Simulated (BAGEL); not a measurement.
# RI-MP2/def2-SVP (density fitting with qzvpp-jkfit) run of TiF4 (SMILES [F][Ti]([F])([F])[F])

Aim: the energy change on altering one bond length of TiF4 at RI-MP2/def2-SVP (density fitting with qzvpp-jkfit), from 2 runs. 

The calculation is run with BAGEL 1.2.2.

6 further runs of the same task are left out: 6 that didn't finish.

**1. Starting point**

TiF4: 5 atoms, total charge 0, spin state singlet. SMILES: `[F][Ti]([F])([F])[F]`. Geometry: relaxed at PBE0-D4/def2-TZVP.

Bond lengths: F1–Ti2 1.740 Å, Ti2–F3 1.740 Å, Ti2–F4 1.740 Å, Ti2–F5 1.740 Å. Angles: F1–Ti2–F3 109.5°, F1–Ti2–F4 109.5°, F1–Ti2–F5 109.5°, F3–Ti2–F4 109.5°, F3–Ti2–F5 109.5°, F4–Ti2–F5 109.5°.

**2. A single-point energy at RI-MP2/def2-SVP (density fitting with qzvpp-jkfit)**

Input file input.json:

```json
{ "bagel": [

{
  "title": "molecule",
  "basis": "svp",
  "df_basis": "qzvpp-jkfit",
  "angstrom": true,
  "geometry": [
    { "atom": "F", "xyz": [    0.175050,   -0.756690,    1.556510 ] },
    { "atom": "Ti", "xyz": [   -0.000010,    0.000040,    0.000020 ] },
    { "atom": "F", "xyz": [   -1.250130,    1.207040,    0.079520 ] },
    { "atom": "F", "xyz": [   -0.427660,   -1.200750,   -1.183680 ] },
    { "atom": "F", "xyz": [    1.502740,    0.750380,   -0.452370 ] }
  ]
},
{ "title": "hf" },
{ "title": "mp2", "ncore": 9 }

]}
```

Run with:

```
$ BAGEL_NUM_THREADS=1 BAGEL input.json > input.out
```

Log:

```text
* using 1 threads per process

  ===============================================================
  ===============================================================

  *** Geometry ***

  { "atom" : "F", "xyz" : [      0.330797,     -1.429937,      2.941378 ] },
  { "atom" : "Ti", "xyz" : [     -0.000019,      0.000076,      0.000038 ] },
  { "atom" : "F", "xyz" : [     -2.362403,      2.280975,      0.150271 ] },
  { "atom" : "F", "xyz" : [     -0.808160,     -2.269089,     -2.236831 ] },
  { "atom" : "F", "xyz" : [      2.839767,      1.418013,     -0.854855 ] },

  Number of auxiliary basis functions:      572

  Since a DF basis is specified, we compute 2- and 3-index integrals:
    o Being stored without compression. Storage requirement is 0.035 GB

  Number of basis functions:       87
  Number of electrons      :       58

    * METHOD: MOLECULE                             0.23

  *** RHF ***

  === Nuclear Repulsion ===
   331.4691484479

      * DIIS with orbital gradients will be used.

  === RHF iteration (svp) ===
      0      -1245.32576671          0.03131156           0.10
      1      -1244.97833549          0.04760337           0.11
      2      -1245.97475157          0.00245629           0.11
      3      -1245.97929427          0.00043042           0.09
      4      -1245.97951778          0.00013898           0.08
      5      -1245.97955816          0.00004819           0.08
      6      -1245.97956453          0.00001439           0.08
      7      -1245.97956501          0.00000475           0.07
      8      -1245.97956502          0.00000093           0.07
      9      -1245.97956502          0.00000016           0.07
     10      -1245.97956502          0.00000004           0.07
     11      -1245.97956502          0.00000001           0.07
     12      -1245.97956502          0.00000001           0.08
    * SCF iteration converged.

    * Permanent dipole moment:
           (    0.000022,    -0.000157,    -0.000082) a.u.

    * METHOD: HF                                   1.26

  *** RHF ***

  === Nuclear Repulsion ===
   331.4691484479

      * DIIS with orbital gradients will be used.

  === RHF iteration (svp) ===
      0      -1245.97956502          0.00000000           0.07
    * SCF iteration converged.

    * Permanent dipole moment:
           (    0.000022,    -0.000157,    -0.000082) a.u.

  === DF-MP2 calculation ===

    * freezing 9 orbitals
    * 3-index integral transformation done
    * assembly done

      MP2 correlation energy:   -1.0685432504      0.08

      MP2 total energy:       -1247.0481082737

    * METHOD: MP2                                  0.24

  ===============================================================
```

It took 1.9 s on 1 thread of Intel Xeon 6975P-C (Granite Rapids), shared host; peak memory 0.15 GiB.

**3. The distorted shape**

Input file calc.json:

```json
{ "bagel": [

{
  "title": "molecule",
  "basis": "svp",
  "df_basis": "qzvpp-jkfit",
  "angstrom": true,
  "geometry": [
    { "atom": "F", "xyz": [    0.239186,   -0.576604,    1.734033 ] },
    { "atom": "Ti", "xyz": [    0.064126,    0.180126,    0.177543 ] },
    { "atom": "F", "xyz": [   -1.185994,    1.387126,    0.257043 ] },
    { "atom": "F", "xyz": [   -0.427660,   -1.200750,   -1.183680 ] },
    { "atom": "F", "xyz": [    1.566876,    0.930466,   -0.274847 ] }
  ]
},
{
  "title": "hf"
},
{
  "title": "mp2",
  "ncore": 9
}

]}
```

Run with:

```
$ BAGEL_NUM_THREADS=1 BAGEL calc.json > calc.out
```

Log:

```text
* using 1 threads per process

  ===============================================================
  ===============================================================

  *** Geometry ***

  { "atom" : "F", "xyz" : [      0.451996,     -1.089624,      3.276847 ] },
  { "atom" : "Ti", "xyz" : [      0.121181,      0.340389,      0.335508 ] },
  { "atom" : "F", "xyz" : [     -2.241204,      2.621288,      0.485741 ] },
  { "atom" : "F", "xyz" : [     -0.808160,     -2.269089,     -2.236831 ] },
  { "atom" : "F", "xyz" : [      2.960967,      1.758326,     -0.519386 ] },

  Number of auxiliary basis functions:      572

  Since a DF basis is specified, we compute 2- and 3-index integrals:
    o Being stored without compression. Storage requirement is 0.035 GB

  Number of basis functions:       87
  Number of electrons      :       58

    * METHOD: MOLECULE                             0.23

  *** RHF ***

  === Nuclear Repulsion ===
   320.4049655069

      * DIIS with orbital gradients will be used.

  === RHF iteration (svp) ===
      0      -1245.25419743          0.03155681           0.09
      1      -1244.47326936          0.05868566           0.08
      2      -1245.93609528          0.00357003           0.08
      3      -1245.94504570          0.00067471           0.07
      4      -1245.94548007          0.00031242           0.11
      5      -1245.94558092          0.00012568           0.08
      6      -1245.94561191          0.00004327           0.08
      7      -1245.94561659          0.00001224           0.08
      8      -1245.94561697          0.00000393           0.08
      9      -1245.94561699          0.00000109           0.07
     10      -1245.94561699          0.00000025           0.07
     11      -1245.94561699          0.00000011           0.07
     12      -1245.94561699          0.00000004           0.07
     13      -1245.94561699          0.00000001           0.07
     14      -1245.94561699          0.00000001           0.07
    * SCF iteration converged.

    * Permanent dipole moment:
           (   -0.154170,    -0.433098,    -0.426865) a.u.

    * METHOD: HF                                   1.34

  *** RHF ***

  === Nuclear Repulsion ===
   320.4049655069

      * DIIS with orbital gradients will be used.

  === RHF iteration (svp) ===
      0      -1245.94561699          0.00000000           0.07
    * SCF iteration converged.

    * Permanent dipole moment:
           (   -0.154170,    -0.433098,    -0.426865) a.u.

  === DF-MP2 calculation ===

    * freezing 9 orbitals
    * 3-index integral transformation done
    * assembly done

      MP2 correlation energy:   -1.0737230958      0.06

      MP2 total energy:       -1247.0193400824

    * METHOD: MP2                                  0.21

  ===============================================================
```

Run time: 1.9 s. Hardware: 1 thread of Intel Xeon 6975P-C (Granite Rapids), shared host; peak memory 0.15 GiB.

**4. What came out**

At RI-MP2/def2-SVP (density fitting with qzvpp-jkfit), 9 core orbitals frozen:

```
                                                          quantity           value
                                         first shape: total energy  -1247.04811 Eh
          first shape: correlation energy (9 core orbitals frozen)     -1068.5 mEh
                                     distorted shape: total energy  -1247.01934 Eh
      distorted shape: correlation energy (9 core orbitals frozen)     -1073.7 mEh
energy change with the Ti2–F4 bond stretched from 1.740 to 2.000 Å        0.783 eV
```

**Reading.** With the Ti2–F4 bond stretched from 1.740 to 2.000 Å the energy rises by 0.78 eV (75.5 kJ/mol). The first shape isn't relaxed at this level, so the change isn't measured from a minimum.
